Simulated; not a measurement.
# A two-dimensional sheet of ZnO of the honeycomb type: buckling against lattice constant, part 2 of 3

A grid of calculations on a two-dimensional sheet of ZnO of the honeycomb type (2 atoms in the cell), to see where the energy is lowest and how it rises around there.

DFT LDA, scalar-relativistic, plane waves, PAW.

## 4. The relaxation

File input.yaml:

```yaml
crystal:
  lattice:
    - [3.1968598263, 0.0, 0.0]
    - [-1.5984299132, 2.7685618219, 0.0]
    - [0.0, 0.0, 28.0]
  atoms:
    - { symbol: Zn, position: [0.3333333333, 0.6666666667, 0.5000000495] }
    - { symbol: O, position: [0.6666666667, 0.3333333333, 0.4999999505] }
  periodic: [true, true, false]
basis:
  ecutwfc: 420
kpoints:
  mp_grid: { grid: [12, 12, 1] }
hamiltonian:
  xc: lda
  pseudopotentials: { kind: paw, paw: { folder: soft_1 } }
scf:
  occupations: { method: gaussian, width: 0.02 }
output:
  forces: true
  stress: true
  eigenvalues: true
relax:
  adjacent_minimum: "off"
  f_tol: 0.005
  max_steps: 80
  cell: { stress_2d_tol: 0.02 }
```

On the command line:

```
$ dft run input.yaml --threads 1 --pin off --max-ram 3072MiB --backend cpu --events-out ev --progress --plain --runs-dir out
```

The log of the run (excerpt; [...] marks lines left out):

```text
Warning: the atoms were moved onto the symmetric positions of the space group found under crystal.symmetry.tolerance 1.0e-5 (fractional; no operation is sought that the atoms, as they stand in a round, miss by more than twice it, and no atom is moved by as much as it), and the run uses [...]
Warning: <dir> the record states the generating functional pbe (its physics header spells it `PBE`), which answers neither for hamiltonian.xc's functional nor for the lda family's — results may be inconsistent (PPs are generated against a specific XC)
[...]
Warning: RAYON_NUM_THREADS=1 ignored (pool sized by the plan → 1); use --threads N
[...]
Pseudopotentials: kind: paw
[...]
--- Band table (eV; the first three rows and the last of 19) ---
  k-point 0: bands = ["-23.1516", "-12.0451", "-12.0451", "-10.3792", "-10.3457", "-10.3457", "-8.3970", "-5.3554", "-5.3554", "-3.6999", "-0.8644 (-0.8644°)", "-0.0053", "0.2826"]
[...]
  ° read free of the cell's end (the report's vacuum.weakly_bound_levels)
--- Relaxed structure (1 steps of the walk, 1 accepted, 1 SCFs on fresh bases) ---
  F+E_penalty+E_count = -3801.25890206 eV   max|allowed force component| = 1.122e-16 eV/Å   (the final SCF, on the basis selected at the relaxed cell)
  cell:  # Å, volume = 247.8197 Å³
    - [3.1968598262920858, 2.8867640334306073e-11, 0.0]
    - [-1.5984299131710427, 2.7685618218924204, 0.0]
    - [0.0, 0.0, 28.0]
  atoms:
    - { symbol: Zn, position: [0.33333333333333326, 0.6666666666666665, 0.5] }
    - { symbol: O, position: [0.6666666666666665, 0.3333333333333332, 0.5] }
```

It took 17 s on 1 thread of AMD EPYC 7R43 (Zen 3), shared host; peak memory 0.45 GiB.

Step by step:

```
step  E - E(step 1) (eV/cell)  largest force component (eV/Å)  pressure (GPa)  volume (Å³)
   1                   0.0000                          0.0000             n/a       247.82
   2                   0.0000                          0.0000             n/a       247.82
```

Step 1 is the start. Step 2 repeats the geometry before it on a plane-wave basis chosen anew for that cell, so its energy need not be comparable with the rows above.

|  | before | after | change |
| --- | --- | --- | --- |
| a (Å) | 3.197 | 3.197 | 0.0 % |
| b (Å) | 3.197 | 3.197 | 0.0 % |
| shortest distance (Å) | 1.846 | 1.846 | 0.0 % |
| space group (0.01 Å) | P-6m2 | P-6m2 | same |

The run keeps the 12 symmetry operations of the start, so it could not have lowered the symmetry.

## 5. Setting up the map

Atoms count from 1 in the order of the input.

The lattice constant and the buckling of a sheet are varied, nothing relaxed.

- lattice constant a of the sheet (both vectors scaled alike): 8 values from 3.037 to 3.325 Å
- buckling: height of Zn1 above O2: 8 values from 0.000 to 1.000 Å

Nothing else is relaxed. Points are written as (first, second).

Of the runs on the grid, 8 are shown in the steps below; the others differ only in the two coordinates.

## 6. Grid point (3.201 Å, 0.000 Å)

Along c the cell is not periodic, so the sheet has no images above or below.

File input.yaml:

```yaml
crystal:
  lattice:
    - [3.201, 0.0, 0.0]
    - [-1.6005, 2.7721473175, 0.0]
    - [0.0, 0.0, 28.0]
  atoms:
    - { symbol: Zn, position: [0.3333333333, 0.6666666667, 0.5] }
    - { symbol: O, position: [0.6666666667, 0.3333333333, 0.5] }
  periodic: [true, true, false]
basis:
  ecutwfc: 420
kpoints:
  mp_grid: { grid: [12, 12, 1] }
hamiltonian:
  xc: lda
  pseudopotentials: { kind: paw, paw: { folder: soft_1 } }
scf:
  occupations: { method: gaussian, width: 0.02 }
output:
  forces: true
  stress: true
  eigenvalues: true
```

On the command line:

```
$ dft run input.yaml --threads 1 --pin off --max-ram 3072MiB --backend cpu --events-out ev --progress --plain --runs-dir out
```

The log of the run (excerpt; [...] marks lines left out):

```text
Warning: <dir> the record states the generating functional pbe (its physics header spells it `PBE`), which answers neither for hamiltonian.xc's functional nor for the lda family's — results may be inconsistent (PPs are generated against a specific XC)
[...]
Warning: RAYON_NUM_THREADS=1 ignored (pool sized by the plan → 1); use --threads N
[...]
[... 4 set-up lines as earlier in the session ...]
[...]
--- Forces (eV/Å), atoms counted from 1 ---
  atom   1  Zn     0.00000000    -0.00000000     0.00000000
  atom   2  O      0.00000000     0.00000000     0.00000000
[...]
--- 2D stress c σ (N/m, compression-positive) ---
       -0.219973       0.000000       0.000000
        0.000000      -0.219973       0.000000
        0.000000       0.000000       0.000000
  P = ½ c Tr σ = -0.2200 N/m
--- Band table (eV; the first three rows and the last of 19) ---
  k-point 0: bands = ["-23.1355", "-12.0355", "-12.0355", "-10.3853", "-10.3521", "-10.3521", "-8.3850", "-5.3720", "-5.3720", "-3.7160", "-0.8664 (-0.8664°)", "-0.0068", "0.2821"]
[...]
  ° read free of the cell's end (the report's vacuum.weakly_bound_levels)
```

Wall time 7.2 s (1 thread of AMD EPYC 7R43 (Zen 3), shared host); peak memory 0.42 GiB.

Read from this run: gap on the mesh 1.66 eV; ionisation potential 5.37 eV; electron affinity 3.72 eV.

## 7. Point (3.160 Å, 0.000 Å)

Changes to input.yaml since step 6:

```diff
@@ -2,4 +2,4 @@
   lattice:
-    - [3.201, 0.0, 0.0]
-    - [-1.6005, 2.7721473175, 0.0]
+    - [3.16, 0.0, 0.0]
+    - [-1.58, 2.7366402759, 0.0]
     - [0.0, 0.0, 28.0]
@@ -22 +22,5 @@
   eigenvalues: true
+  write_density: true
+  write_potential: true
+  elf: true
+  volumetric_format: npy
```

On the command line:

```
$ dft run input.yaml --threads 1 --pin off --max-ram 3072MiB --backend cpu --events-out ev --progress --plain --runs-dir out
```

The log of the run:

```text
[... 36 lines left out ...]
SCF 1 converged in 9 iterations: F = -3801.245737 eV  dr2 = 5.30e-8
WARN: The output density's exchange-correlation potential varies sharply where the density is thin. Do not read a vacuum level from v_tot or v_xc, or from such a field of the output density. On a cell that repeats whose density bears no net charge and no dipole along the vacuum's axis use v_es (v_loc + v_h of the components); under efield.dipole_correction with no amplitude use v_es + v_field, which holds any external_charges[].barrier, or the levels of the report's work_function block, which leave it out; under a non-zero efield.amplitude the vacuum is tilted and has no level; on a cell that repeats and bears such a dipole with no correction it is tilted too, and efield.dipole_correction with no amplitude gives each side of its ramp a level where efield: is served; in a cell that repeats whose density bears a net charge (total_charge, or a fill off its count) it is curved and has none; of a slab under crystal.periodic whose density bears no net charge use v_es, which has a level on each side, short of where the two are joined; of another it falls or rises all the way out and has none; of a slab beside external_charges read slab_vacuum_level instead, which it has where they leave it neutral. The grid or the basis barely resolves most such structure, and the values can differ between equally converged runs; as a rule a tighter scf.convergence.dr2_threshold does not remove it. Where the density itself ripples (under the LDA too) a higher basis.ecutwfc lessens it. The files hold the spikes' plane waves up to the density's cutoff. Files: v_tot_of_output_density and the like, and their columns of v_z.tsv (output.write_potential); v_xc_of_output_density and the like, and their columns of v_comp_z.tsv (output.write_potential_components). Measured: with its Gaussian average of σ = 0.25 Å subtracted twice, the exchange-correlation potential is over 0.1 eV at 30 of the grid points where the equally averaged density (valence and model cores) is under 1e-3 e/Å³, and 0.233 eV at the most among them, at an averaged density of 1.8e-5 e/Å³. The input density's (outcome.potential() and, of a run that writes arrays, v_tot and v_xc) is over 0.1 eV, so measured, at 30 points of its own thin density, 0.232 eV at the most. See output.write_potential in the manual, Limitations
SCF converged after 9 iterations
Free energy (F): -3801.245737 eV
Harris-Foulkes:  -3801.245737 eV  (|F-HF|=4.90e-8)
Internal energy: -3801.245737 eV  (E = F + TS)
E sigma→0 (E₀):  -3801.245737 eV
Fermi energy:    -4.380254 eV
--- Per-component energies (eV) ---
  E_band       = -199.807953
  E_kinetic    = 315.857795
  E_local      = -24221.130803  (includes V_loc(G=0)·N_el)
  E_nonlocal   = 880.325051
  E_hartree    = 11717.344128
  E_xc         = -147.142990
  E_vxc        = -140.815118  (∫ρ·V_xc dr)
  E_paw        = -1978.407676  (= ΣΔE_a)
  E_vpaw       = -468.726455  (= ΣTr[D̂ρ^β])
  E_aug_tail   = 0.000493  (compensation charges beyond the density's cutoff)
  E_ewald      = 9630.254199
  E_core_change = 1.654065  (= ΣΔE_core)
  E_smearing   = -0.000000  (= −TS)
  E_closure    = -0.000000  (closes the sum)
  Σ components = -3801.245737   (vs F -3801.245737, Δ=0.00e0)
--- Forces (eV/Å), atoms counted from 1 ---
  atom   1  Zn     0.00000000    -0.00000000     0.00000000
  atom   2  O     -0.00000000     0.00000000     0.00000000
  max |Σ_I F_I| component: 1.32e-16 eV/Å
--- 2D stress c σ (N/m, compression-positive) ---
        2.126792       0.000000       0.000000
        0.000000       2.126792       0.000000
        0.000000       0.000000       0.000000
  P = ½ c Tr σ = 2.1268 N/m
--- Band table (eV; the first three rows and the last of 19) ---
  k-point 0: bands = ["-23.3012", "-12.1371", "-12.1371", "-10.3268", "-10.2897", "-10.2897", "-8.5076", "-5.2033", "-5.2033", "-3.5574", "-0.8485 (-0.8486°)", "0.0076", "0.2860"]
  k-point 1: bands = ["-23.2591", "-12.1582", "-12.0820", "-10.3763", "-10.3166", "-10.2933", "-8.3464", "-5.6237", "-5.3458", "-3.1619", "-0.7625 (-0.7625°)", "0.1574", "0.4180"]
  k-point 2: bands = ["-23.1424", "-12.1994", "-11.9221", "-10.5629", "-10.3032", "-10.2897", "-7.9490", "-6.4541", "-5.7334", "-2.3891", "-0.5197 (-0.5197°)", "0.5990", "0.8146"]
  k-point 18: bands = ["-22.5560", "-11.6152", "-10.9856", "-10.6258", "-10.4596", "-9.7200", "-9.5280", "-9.2682", "-6.2561", "1.4862", "2.4184", "3.7688", "4.3470"]
  ° read free of the cell's end (the report's vacuum.weakly_bound_levels)
```

Wall time 8.4 s (1 thread of AMD EPYC 7R43 (Zen 3), shared host); peak memory 0.45 GiB.

From the log: gap on the mesh 1.65 eV; ionisation potential 5.20 eV; electron affinity 3.56 eV.

Plane-averaged electrostatic potential energy of an electron across the slab, counted from the valence-band top:

(z (Å), V (eV)): (8.17, 5.20), (8.46, 5.20), (8.75, 5.20), (9.04, 5.20), (9.33, 5.20), (9.62, 5.20), (9.92, 5.20), (10.21, 5.20), (10.50, 5.20), (10.79, 5.20), (11.08, 5.20), (11.38, 5.19), (11.67, 5.17), (11.96, 5.12), (12.25, 5.01), (12.54, 4.72), (12.83, 4.04), (13.12, 2.02), (13.42, -4.84), (13.71, -14.02), (14.00, -18.19), (14.29, -14.02), (14.58, -4.84), (14.88, 2.02), (15.17, 4.04), (15.46, 4.72), (15.75, 5.01), (16.04, 5.12), (16.33, 5.17), (16.62, 5.19), (16.92, 5.20), (17.21, 5.20), (17.50, 5.20), (17.79, 5.20), (18.08, 5.20), (18.38, 5.20), (18.67, 5.20), (18.96, 5.20), (19.25, 5.20), (19.54, 5.20), (19.83, 5.20)

Density in a lattice plane of the grid's cell (edges 3.16 and 3.16 Å, at 0.500 of the third edge), which holds Zn and O.

Ten even steps from ' ' (0.05 e/Å³) to '@' (37.64 e/Å³):
```
                                                
                                                
                  ......                        
              ..::--::::..                      
            ..--++##++--..                      
          ..==##@@@@**--..                      
        ..--**@@@@%%==::                        
        ..--**####++::..                        
        ..::==----..                            
          ......                                
                                ........        
                            ............        
                          ......::::....        
                          ....::::....          
                          ..........            
                          ........              
                                                
                                                
                                                
                                                
```
Columns run along the first of these edges and rows up along the second, over one cell in 24 and 20 even steps from the bottom left corner. Atoms in the plane (fractional): Zn at (0.33, 0.67), O at (0.67, 0.33).

ELF in the same plane.

Values, 12 rows by 12 columns:
```
0.05 0.08 0.13 0.15 0.13 0.10 0.10 0.13 0.16 0.13 0.08 0.05
0.11 0.13 0.15 0.09 0.04 0.02 0.03 0.10 0.15 0.13 0.11 0.11
0.18 0.15 0.09 0.01 0.00 0.00 0.01 0.09 0.15 0.18 0.26 0.26
0.23 0.13 0.04 0.00 0.00 0.00 0.03 0.14 0.27 0.48 0.56 0.47
0.27 0.10 0.02 0.00 0.00 0.02 0.10 0.32 0.62 0.74 0.75 0.63
0.30 0.10 0.03 0.01 0.03 0.10 0.30 0.71 0.78 0.74 0.78 0.71
0.27 0.13 0.10 0.09 0.14 0.32 0.71 0.74 0.54 0.55 0.76 0.70
0.23 0.16 0.15 0.15 0.27 0.62 0.78 0.54 0.31 0.54 0.77 0.62
0.18 0.13 0.13 0.18 0.48 0.74 0.74 0.55 0.54 0.74 0.74 0.48
0.11 0.08 0.11 0.26 0.56 0.75 0.78 0.76 0.77 0.74 0.56 0.28
0.05 0.05 0.11 0.26 0.47 0.63 0.71 0.70 0.62 0.48 0.28 0.11
0.03 0.05 0.11 0.18 0.23 0.27 0.30 0.27 0.23 0.18 0.11 0.05
```
Columns run along the first of these edges and rows up along the second, over one cell in 12 and 12 even steps from the bottom left corner. Atoms in the plane (fractional): Zn at (0.33, 0.67), O at (0.67, 0.33).

Both are smooth fields of the valence electrons: close to the nuclei they are not physical.

Maxima of ELF outside the ion cores: 0.83 in the shell around O, 0.6 Å from O.

## 8. Grid point (3.078 Å, 0.857 Å)

File input.yaml:

```yaml
crystal:
  lattice:
    - [3.078, 0.0, 0.0]
    - [-1.539, 2.6656261928, 0.0]
    - [0.0, 0.0, 28.0]
  atoms:
    - { symbol: Zn, position: [0.3333333333, 0.6666666667, 0.5153035714] }
    - { symbol: O, position: [0.6666666667, 0.3333333333, 0.4846964286] }
  periodic: [true, true, false]
basis:
  ecutwfc: 420
kpoints:
  mp_grid: { grid: [12, 12, 1] }
hamiltonian:
  xc: lda
  pseudopotentials: { kind: paw, paw: { folder: soft_1 } }
scf:
  occupations: { method: gaussian, width: 0.02 }
output:
  forces: true
  stress: true
  eigenvalues: true
```

On the command line:

```
$ dft run input.yaml --threads 1 --pin off --max-ram 3072MiB --backend cpu --events-out ev --progress --plain --runs-dir out
```

The log of the run (excerpt; [...] marks lines left out):

```text
[...]
SCF converged after 13 iterations
Free energy (F): -3799.925789 eV
[...]
E sigma→0 (E₀):  -3799.925789 eV
Fermi energy:    -5.674444 eV
[...]
--- Forces (eV/Å), atoms counted from 1 ---
  atom   1  Zn    -0.00000000    -0.00000000    -3.53144615
  atom   2  O      0.00000000    -0.00000000     3.53202247
[...]
--- 2D stress c σ (N/m, compression-positive) ---
       -2.126017       0.000000       0.000000
        0.000000      -2.126017       0.000000
        0.000000       0.000000       0.000000
  P = ½ c Tr σ = -2.1260 N/m
--- Band table (eV; the first three rows and the last of 19) ---
  k-point 0: bands = ["-22.8395", "-11.9006", "-11.9006", "-11.8242", "-11.1889", "-11.1889", "-9.5024", "-5.8794", "-5.8794", "-5.4701", "-2.4469 (-2.4605°)", "-1.7838", "-0.7401"]
[...]
  ° read free of the cell's end (the report's vacuum.weakly_bound_levels)
```

Run time: 9.4 s. Hardware: 1 thread of AMD EPYC 7R43 (Zen 3), shared host; peak memory 0.43 GiB.

From the log: gap on the mesh 0.41 eV (a mesh can miss band crossings, so it may be none).

## 9. Point (3.119 Å, 0.714 Å)

File input.yaml:

```yaml
crystal:
  lattice:
    - [3.119, 0.0, 0.0]
    - [-1.5595, 2.7011332344, 0.0]
    - [0.0, 0.0, 28.0]
  atoms:
    - { symbol: Zn, position: [0.3333333333, 0.6666666667, 0.51275] }
    - { symbol: O, position: [0.6666666667, 0.3333333333, 0.48725] }
  periodic: [true, true, false]
basis:
  ecutwfc: 420
kpoints:
  mp_grid: { grid: [12, 12, 1] }
hamiltonian:
  xc: lda
  pseudopotentials: { kind: paw, paw: { folder: soft_1 } }
scf:
  occupations: { method: gaussian, width: 0.02 }
output:
  forces: true
  stress: true
  eigenvalues: true
```

On the command line:

```
$ dft run input.yaml --threads 1 --pin off --max-ram 3072MiB --backend cpu --events-out ev --progress --plain --runs-dir out
```

The log of the run (excerpt; [...] marks lines left out):

```text
[...]
SCF converged after 11 iterations
Free energy (F): -3800.354615 eV
[...]
E sigma→0 (E₀):  -3800.354615 eV
Fermi energy:    -5.442950 eV
[...]
--- Forces (eV/Å), atoms counted from 1 ---
  atom   1  Zn    -0.00000000     0.00000000    -2.85605181
  atom   2  O      0.00000000     0.00000000     2.85582562
[...]
--- 2D stress c σ (N/m, compression-positive) ---
       -1.928305      -0.000000       0.000000
[...]
        0.000000       0.000000       0.000000
  P = ½ c Tr σ = -1.9283 N/m
--- Band table (eV; the first three rows and the last of 19) ---
  k-point 0: bands = ["-22.9587", "-11.8991", "-11.8991", "-11.5382", "-10.9699", "-10.9699", "-9.1134", "-5.8561", "-5.8561", "-5.0302", "-2.1456 (-2.1603°)", "-1.5279", "-0.5374"]
[...]
  ° read free of the cell's end (the report's vacuum.weakly_bound_levels)
  °? not known for the slab's own: over its row's bound_up_to_ev there, or no deeper under its free states than its continued_xc_part_ev in size
```

It took 8.8 s on 1 thread of AMD EPYC 7R43 (Zen 3), shared host; peak memory 0.44 GiB.

From the log: gap on the mesh 0.83 eV; ionisation potential 3.85 eV (top face), 7.87 eV (bottom face); electron affinity 3.02 eV (top face), 7.04 eV (bottom face).

## 10. The run at (3.325 Å, 0.000 Å)

File input.yaml:

```yaml
crystal:
  lattice:
    - [3.325, 0.0, 0.0]
    - [-1.6625, 2.8795344676, 0.0]
    - [0.0, 0.0, 28.0]
  atoms:
    - { symbol: Zn, position: [0.3333333333, 0.6666666667, 0.5] }
    - { symbol: O, position: [0.6666666667, 0.3333333333, 0.5] }
  periodic: [true, true, false]
basis:
  ecutwfc: 420
kpoints:
  mp_grid: { grid: [12, 12, 1] }
hamiltonian:
  xc: lda
  pseudopotentials: { kind: paw, paw: { folder: soft_1 } }
scf:
  occupations: { method: gaussian, width: 0.02 }
output:
  forces: true
  stress: true
  eigenvalues: true
```

On the command line:

```
$ dft run input.yaml --threads 1 --pin off --max-ram 3072MiB --backend cpu --events-out ev --progress --plain --runs-dir out
```

The log of the run (excerpt; [...] marks lines left out):

```text
Warning: <dir> the record states the generating functional pbe (its physics header spells it `PBE`), which answers neither for hamiltonian.xc's functional nor for the lda family's — results may be inconsistent (PPs are generated against a specific XC)
[...]
Warning: RAYON_NUM_THREADS=1 ignored (pool sized by the plan → 1); use --threads N
[...]
[... 4 set-up lines as earlier in the session ...]
[...]
--- Forces (eV/Å), atoms counted from 1 ---
  atom   1  Zn     0.00000000     0.00000000    -0.00000000
  atom   2  O      0.00000000    -0.00000000     0.00000000
[...]
--- 2D stress c σ (N/m, compression-positive) ---
       -5.415352       0.000000       0.000000
        0.000000      -5.415352       0.000000
        0.000000       0.000000       0.000000
  P = ½ c Tr σ = -5.4154 N/m
--- Band table (eV; the first three rows and the last of 19) ---
  k-point 0: bands = ["-22.6844", "-11.7994", "-11.7994", "-10.5812", "-10.5549", "-10.5549", "-8.0452", "-5.8086", "-5.8086", "-4.1852", "-0.9297 (-0.9297°)", "-0.0469", "0.2697"]
[...]
  ° read free of the cell's end (the report's vacuum.weakly_bound_levels)
```

It took 7.3 s on 1 thread of AMD EPYC 7R43 (Zen 3), shared host; peak memory 0.44 GiB.

Read from this run: gap on the mesh 1.62 eV; ionisation potential 5.81 eV; electron affinity 4.19 eV.

## 11. Grid point (3.325 Å, 0.857 Å)

Changes to input.yaml since step 10:

```diff
@@ -6,4 +6,4 @@
   atoms:
-    - { symbol: Zn, position: [0.3333333333, 0.6666666667, 0.5] }
-    - { symbol: O, position: [0.6666666667, 0.3333333333, 0.5] }
+    - { symbol: Zn, position: [0.3333333333, 0.6666666667, 0.5153035714] }
+    - { symbol: O, position: [0.6666666667, 0.3333333333, 0.4846964286] }
   periodic: [true, true, false]
```

On the command line:

```
$ dft run input.yaml --threads 1 --pin off --max-ram 3072MiB --backend cpu --events-out ev --progress --plain --runs-dir out
```

The log of the run (excerpt; [...] marks lines left out):

```text
Warning: <dir> the record states the generating functional pbe (its physics header spells it `PBE`), which answers neither for hamiltonian.xc's functional nor for the lda family's — results may be inconsistent (PPs are generated against a specific XC)
[...]
Warning: RAYON_NUM_THREADS=1 ignored (pool sized by the plan → 1); use --threads N
[...]
[... 4 set-up lines as earlier in the session ...]
[...]
--- Forces (eV/Å), atoms counted from 1 ---
  atom   1  Zn    -0.00000000     0.00000000    -3.92452910
  atom   2  O      0.00000000    -0.00000000     3.92498904
[...]
--- 2D stress c σ (N/m, compression-positive) ---
       -7.205225       0.000000       0.000000
        0.000000      -7.205225       0.000000
        0.000000       0.000000       0.000000
  P = ½ c Tr σ = -7.2052 N/m
--- Band table (eV; the first three rows and the last of 19) ---
  k-point 0: bands = ["-22.1535", "-11.7214", "-11.7214", "-11.6397", "-11.3034", "-11.3034", "-9.1011", "-6.2542", "-6.2542", "-5.4201", "-2.4537 (-2.4579°)", "-1.7595", "-0.8469"]
[...]
  ° read free of the cell's end (the report's vacuum.weakly_bound_levels)
```

Wall time 9.8 s (1 thread of AMD EPYC 7R43 (Zen 3), shared host); peak memory 0.44 GiB.

This gives gap on the mesh 0.83 eV; ionisation potential 4.08 eV (top face), 8.43 eV (bottom face); electron affinity 3.24 eV (top face), 7.60 eV (bottom face).

(Continued in part 3 of 3.)
